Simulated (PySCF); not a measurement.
# Solver options tried on LiIn⁺

Aim: find out which solver settings change the answer for LiIn⁺.

Method: each script names its method and basis; program: PySCF 2.14.0.

6 further runs of the same task are left out: 2 for a known fault of the program, 4 that didn't finish.

### 1 The system as given

LiIn⁺: 2 atoms, charge 1, spin multiplicity 2.

No contacts short enough for the rule that draws bonds.

### 2 Base script

input.py reads:

```python
from pyscf import gto, scf, mp

mol = gto.M(
    atom='Li 0 0 0; In 0 0 2.914',
    basis='x2c-svpall',
    charge=1,
    spin=1,
    symmetry=True,
    verbose=4,
)
mf = scf.UHF(mol)
mf = mf.sfx2c1e()
mf.kernel()
mp.MP2(mf).kernel()
mf.dip_moment()
print('orbital energies (hartree):', [e[max(0, n-3):n+3].round(4) for e, n in zip(mf.mo_energy, mol.nelec)])
```

Started as:

```console
$ OMP_NUM_THREADS=1 python input.py
```

The log of this run is left out.

It gives: E(SCF) = -5885.000246 Eh, 11 cycles, E(MP2) − E(SCF) = -0.05867 Eh, ⟨S²⟩ = 0.768.

The bond length is a typed value, not an optimised one. The dipole of an ion depends on the origin.

### 3 Damping 0.5

Run 1 changes damping: none → 0.5.

Changes to input.py since step 2:

```diff
@@ -12,2 +12,4 @@
 mf = mf.sfx2c1e()
+mf.damp = 0.5
+mf.diis_start_cycle = 8
 mf.kernel()
```

Started as:

```console
$ OMP_NUM_THREADS=1 python input.py
```

What it wrote, cut to the lines that bear on the results:

```text
[lines on the frontier levels of each cycle are left out]
PySCF version 2.14.0

[INPUT] verbose = 4
[INPUT] num. atoms = 2
[INPUT] num. electrons = 51
[INPUT] charge = 1
[INPUT] spin (= nelec alpha-beta = 2S) = 1
[INPUT] symmetry True subgroup None
[INPUT] Mole.unit = angstrom
[INPUT] Symbol           X                Y                Z      unit          X                Y                Z       unit  Magmom
[INPUT]  1 Li     0.000000000000   0.000000000000   0.000000000000 AA    0.000000000000   0.000000000000   0.000000000000 Bohr   0.0
[INPUT]  2 In     0.000000000000   0.000000000000   2.914000000000 AA    0.000000000000   0.000000000000   5.506661926983 Bohr   0.0

nuclear repulsion = 26.6949382310364
point group symmetry = Coov
symmetry origin: [0.         0.         5.18896989]
symmetry axis x: [1. 0. 0.]
symmetry axis y: [0. 1. 0.]
symmetry axis z: [0. 0. 1.]
num. orbitals of irrep A1 = 19
num. orbitals of irrep E1x = 10
num. orbitals of irrep E1y = 10
num. orbitals of irrep E2x = 3
num. orbitals of irrep E2y = 3
number of shells = 5
number of NR pGTOs = 121
number of NR cGTOs = 45
basis = x2c-svpall
ecp = {}

******** <class 'pyscf.x2c.sfx2c1e.sfX2C1eSymAdaptedUHF'> ********
method = sfX2C1eSymAdaptedUHF
initial guess = minao
damping factor = 0.5
level_shift factor = 0
DIIS = <class 'pyscf.scf.diis.CDIIS'>
diis_start_cycle = 8
diis_space = 8
diis_damp = 0
SCF conv_tol = 1e-09
SCF conv_tol_grad = None
SCF max_cycles = 50
direct_scf = True
direct_scf_tol = 1e-13
number electrons alpha = 26  beta = 25

******** <class 'pyscf.x2c.sfx2c1e.SpinFreeX2CHelper'> ********
approx = 1e
xuncontract = 1
Freeze 0 electrons in irreps []
    51 free electrons in irreps A1 E1x E1y E2x E2y
Set gradient conv threshold to 3.16228e-05
init E= -5884.97816792149

cycle= 1 E= -5884.95588078456  delta_E= 0.0223  |g|= 0.0986  |ddm|= 0.793
cycle= 2 E= -5884.98017681579  delta_E= -0.0243  |g|= 0.0573  |ddm|= 0.362
cycle= 3 E= -5884.98920175714  delta_E= -0.00902  |g|= 0.0416  |ddm|= 0.172
cycle= 4 E= -5884.99364588759  delta_E= -0.00444  |g|= 0.0323  |ddm|=  0.1
cycle= 5 E= -5884.99614638924  delta_E= -0.0025  |g|= 0.0254  |ddm|= 0.0676
cycle= 6 E= -5884.99764539134  delta_E= -0.0015  |g|= 0.0202  |ddm|= 0.0501
cycle= 7 E= -5884.99857402491  delta_E= -0.000929  |g|= 0.0161  |ddm|= 0.0392
cycle= 8 E= -5884.99960575559  delta_E= -0.00103  |g|= 0.00972  |ddm|= 0.0624
cycle= 9 E= -5884.99999001552  delta_E= -0.000384  |g|= 0.00602  |ddm|= 0.0413
cycle= 10 E= -5885.00023548863  delta_E= -0.000245  |g|= 0.0013  |ddm|= 0.0674
cycle= 11 E= -5885.00024505715  delta_E= -9.57e-06  |g|= 0.000408  |ddm|= 0.0157
cycle= 12 E= -5885.00024567209  delta_E= -6.15e-07  |g|= 0.00016  |ddm|= 0.00347
cycle= 13 E= -5885.00024576861  delta_E= -9.65e-08  |g|= 6.87e-05  |ddm|= 0.000876
cycle= 14 E= -5885.0002457899  delta_E= -2.13e-08  |g|= 2.56e-05  |ddm|= 0.000451
cycle= 15 E= -5885.00024579226  delta_E= -2.36e-09  |g|= 4.06e-06  |ddm|= 0.000192
cycle= 16 E= -5885.00024579231  delta_E= -4.37e-11  |g|= 5.28e-07  |ddm|= 2.71e-05
Extra cycle  E= -5885.00024579231  delta_E= -2.73e-12  |g|= 2.1e-07  |ddm|= 2.86e-06
converged SCF energy = -5885.00024579231  <S^2> = 0.76783096  2S+1 = 2.0177522

******** <class 'pyscf.mp.ump2.UMP2'> ********
nocc = (np.int64(26), np.int64(25)), nmo = (45, 45)
E(UMP2) = -5885.05891236784  E_corr = -0.0586665755358001
E(SCS-UMP2) = -5885.05950339521  E_corr = -0.0592576028970395
E_corr(same-spin) = -0.0128564858606777
E_corr(oppo-spin) = -0.0458100896751224
Dipole moment(X, Y, Z, Debye):  0.00000, -0.00000,  4.54065
orbital energies (hartree): [array([-1.2072, -0.6145, -0.4067, -0.1477, -0.1477, -0.133 ]), array([-1.2041, -1.2017, -0.5609, -0.1492, -0.134 , -0.134 ])]
```

Run time: 1.4 s. Hardware: 1 thread of Arm Neoverse V2, shared host.

This run: E(SCF) = -5885.000246 Eh (no change), 16 cycles, E(MP2) − E(SCF) = -0.05867 Eh, ⟨S²⟩ = 0.768.

The script also starts DIIS later, which adds to the count of cycles.

### 4 Damping 0.2

Run 2 changes damping: none → 0.2.

Changes to input.py since step 2:

```diff
@@ -12,2 +12,4 @@
 mf = mf.sfx2c1e()
+mf.damp = 0.2
+mf.diis_start_cycle = 8
 mf.kernel()
```

Started as:

```console
$ OMP_NUM_THREADS=1 python input.py
```

What it wrote, cut to the lines that bear on the results:

```text
[lines on the frontier levels of each cycle are left out]
[... 33 set-up lines left out, the same as in an earlier log ...]
damping factor = 0.2
[... 18 set-up lines left out, the same as in an earlier log ...]
init E= -5884.97816792149

cycle= 1 E= -5884.95588078456  delta_E= 0.0223  |g|= 0.0986  |ddm|= 0.793
cycle= 2 E= -5884.98598038237  delta_E= -0.0301  |g|= 0.0474  |ddm|= 0.504
cycle= 3 E= -5884.99396319223  delta_E= -0.00798  |g|= 0.0309  |ddm|= 0.17
cycle= 4 E= -5884.99730635552  delta_E= -0.00334  |g|= 0.021  |ddm|= 0.0977
cycle= 5 E= -5884.99883450225  delta_E= -0.00153  |g|= 0.0144  |ddm|= 0.0665
cycle= 6 E= -5884.99955518601  delta_E= -0.000721  |g|= 0.00999  |ddm|= 0.0479
cycle= 7 E= -5884.99990172871  delta_E= -0.000347  |g|= 0.00697  |ddm|= 0.0349
cycle= 8 E= -5885.00010435373  delta_E= -0.000203  |g|= 0.00441  |ddm|= 0.0319
cycle= 9 E= -5885.00018584765  delta_E= -8.15e-05  |g|= 0.00284  |ddm|= 0.0213
cycle= 10 E= -5885.00024416547  delta_E= -5.83e-05  |g|= 0.000538  |ddm|= 0.0378
cycle= 11 E= -5885.0002457483  delta_E= -1.58e-06  |g|= 0.000117  |ddm|= 0.00617
cycle= 12 E= -5885.00024577761  delta_E= -2.93e-08  |g|= 5.79e-05  |ddm|= 0.000579
cycle= 13 E= -5885.00024578961  delta_E= -1.2e-08  |g|= 2.6e-05  |ddm|= 0.000464
cycle= 14 E= -5885.00024579218  delta_E= -2.57e-09  |g|= 6.67e-06  |ddm|= 0.000213
cycle= 15 E= -5885.0002457923  delta_E= -1.24e-10  |g|= 8.52e-07  |ddm|= 4.45e-05
Extra cycle  E= -5885.0002457923  delta_E= -9.09e-13  |g|= 3.69e-07  |ddm|= 3.54e-06
converged SCF energy = -5885.0002457923  <S^2> = 0.76783082  2S+1 = 2.017752

******** <class 'pyscf.mp.ump2.UMP2'> ********
nocc = (np.int64(26), np.int64(25)), nmo = (45, 45)
E(UMP2) = -5885.05891237946  E_corr = -0.0586665871538862
E(SCS-UMP2) = -5885.05950340795  E_corr = -0.0592576156489875
E_corr(same-spin) = -0.0128564872334723
E_corr(oppo-spin) = -0.0458100999204139
Dipole moment(X, Y, Z, Debye):  0.00000, -0.00000,  4.54065
orbital energies (hartree): [array([-1.2072, -0.6145, -0.4067, -0.1477, -0.1477, -0.133 ]), array([-1.2041, -1.2017, -0.5609, -0.1492, -0.134 , -0.134 ])]
```

Run time: 1.4 s. Hardware: 1 thread of Arm Neoverse V2, shared host.

Outcome: E(SCF) = -5885.000246 Eh (no change), 15 cycles, E(MP2) − E(SCF) = -0.05867 Eh, ⟨S²⟩ = 0.768.

The script also starts DIIS later, which adds to the count of cycles.

### 5 Second-order solver on

Run 3 changes second-order solver: off → on.

Changes to input.py since step 2:

```diff
@@ -12,2 +12,3 @@
 mf = mf.sfx2c1e()
+mf = mf.newton()
 mf.kernel()
```

Started as:

```console
$ OMP_NUM_THREADS=1 python input.py
```

What it wrote, cut to the lines that bear on the results:

```text
[... 32 set-up lines left out, the same as in an earlier log ...]
******** <class 'pyscf.soscf.newton_ah.SecondOrdersfX2C1eSymAdaptedUHF'> ********
method = SecondOrdersfX2C1eSymAdaptedUHF
[... 1 set-up line left out, the same as in an earlier log ...]
damping factor = 0
[... 2 set-up lines left out, the same as in an earlier log ...]
diis_start_cycle = 1
[... 12 set-up lines left out, the same as in an earlier log ...]
******** <class 'pyscf.x2c.sfx2c1e.sfX2C1eSymAdaptedUHF'> Newton solver flags ********
SCF tol = 1e-09
conv_tol_grad = None
max. SCF cycles = 50
[... 2 set-up lines left out, the same as in an earlier log ...]
max_cycle_inner = 12
max_stepsize = 0.05
ah_start_tol = 1e+09
ah_level_shift = 0
ah_conv_tol = 1e-12
ah_lindep = 1e-14
ah_start_cycle = 1
ah_max_cycle = 40
ah_grad_trust_region = 2.5
kf_interval = 4
kf_trust_region = 5
canonicalization = True
Set conv_tol_grad to 3.16228e-05
[... 1 set-up line left out, the same as in an earlier log ...]
[... 1 set-up line left out, the same as in an earlier log ...]
[... 1 set-up line left out, the same as in an earlier log ...]
[... 1 set-up line left out, the same as in an earlier log ...]
Initial guess E= -5884.95588078456  |g|= 0.0985928
macro= 0  E= -5884.99754801359  delta_E= -0.0416672  |g|= 0.0447028  4 KF 21 JK
macro= 1  E= -5885.0002457417  delta_E= -0.00269773  |g|= 0.000680192  3 KF 12 JK
macro= 2  E= -5885.00024579222  delta_E= -5.05252e-08  |g|= 0.000107061  1 KF 5 JK
macro= 3  E= -5885.00024579222  delta_E= -9.09495e-13  |g|= 7.16597e-06  1 KF 2 JK
Canonicalize SCF orbitals
macro X = 4  E=-5885.00024579222  |g|= 7.16597e-06  total 10 KF 45 JK
converged SCF energy = -5885.00024579222  <S^2> = 0.76782979  2S+1 = 2.017751

******** <class 'pyscf.mp.ump2.UMP2'> ********
nocc = (np.int64(26), np.int64(25)), nmo = (45, 45)
E(UMP2) = -5885.0589123209  E_corr = -0.0586665286737365
E(SCS-UMP2) = -5885.05950334857  E_corr = -0.0592575563466037
E_corr(same-spin) = -0.0128564746867847
E_corr(oppo-spin) = -0.0458100539869518
Dipole moment(X, Y, Z, Debye):  0.00000, -0.00000,  4.54075
orbital energies (hartree): [array([-1.2072, -0.6145, -0.4067, -0.1477, -0.1477, -0.133 ]), array([-1.2041, -1.2017, -0.5609, -0.1492, -0.134 , -0.134 ])]
```

Wall time 1.4 s (1 thread of Arm Neoverse V2, shared host).

This run: E(SCF) = -5885.000246 Eh (no change), 4 macro-iterations, E(MP2) − E(SCF) = -0.05867 Eh, ⟨S²⟩ = 0.768.

### 6 Side by side

| run | E(SCF) (hartree) | from base (eV) | cycles | gap, α spin (eV) | after the SCF |
| --- | --- | --- | --- | --- | --- |
| base | -5885.000246 | 0 | 11 | 7.05 | MP2 correlation -1.596 eV |
| damping 0.5 | -5885.000246 | 0.0000 | 16 | 7.05 | MP2 correlation -1.596 eV |
| damping 0.2 | -5885.000246 | 0.0000 | 15 | 7.05 | MP2 correlation -1.596 eV |
| second-order solver on | -5885.000246 | 0.0000 | 4 macro | 7.05 | MP2 correlation -1.596 eV |

Wall time on 1 thread of Arm Neoverse V2, shared host, start-up included: base 1.4 s; damping 0.5 1.4 s; damping 0.2 1.4 s; second-order solver on 1.4 s.

Distance from each run's final energy (log10 hartree) by cycle:

| run | cycle 1 | cycle 2 | cycle 3 | cycle 5 | cycle 8 | cycle 12 |
| --- | --- | --- | --- | --- | --- | --- |
| base | -1.4 | -1.9 | -2.3 | -4.0 | -7.1 | done |
| damping 0.5 | -1.4 | -1.7 | -2.0 | -2.4 | -3.2 | -6.9 |
| damping 0.2 | -1.4 | -1.8 | -2.2 | -2.9 | -3.8 | -7.8 |
| second-order solver on | -2.6 | -7.3 | < -11 | done | done | done |

What this shows: No change of the SCF energy comes from damping 0.5 or damping 0.2 or second-order solver on. The base needs 11 cycles and the run with damping 0.5 needs 16.
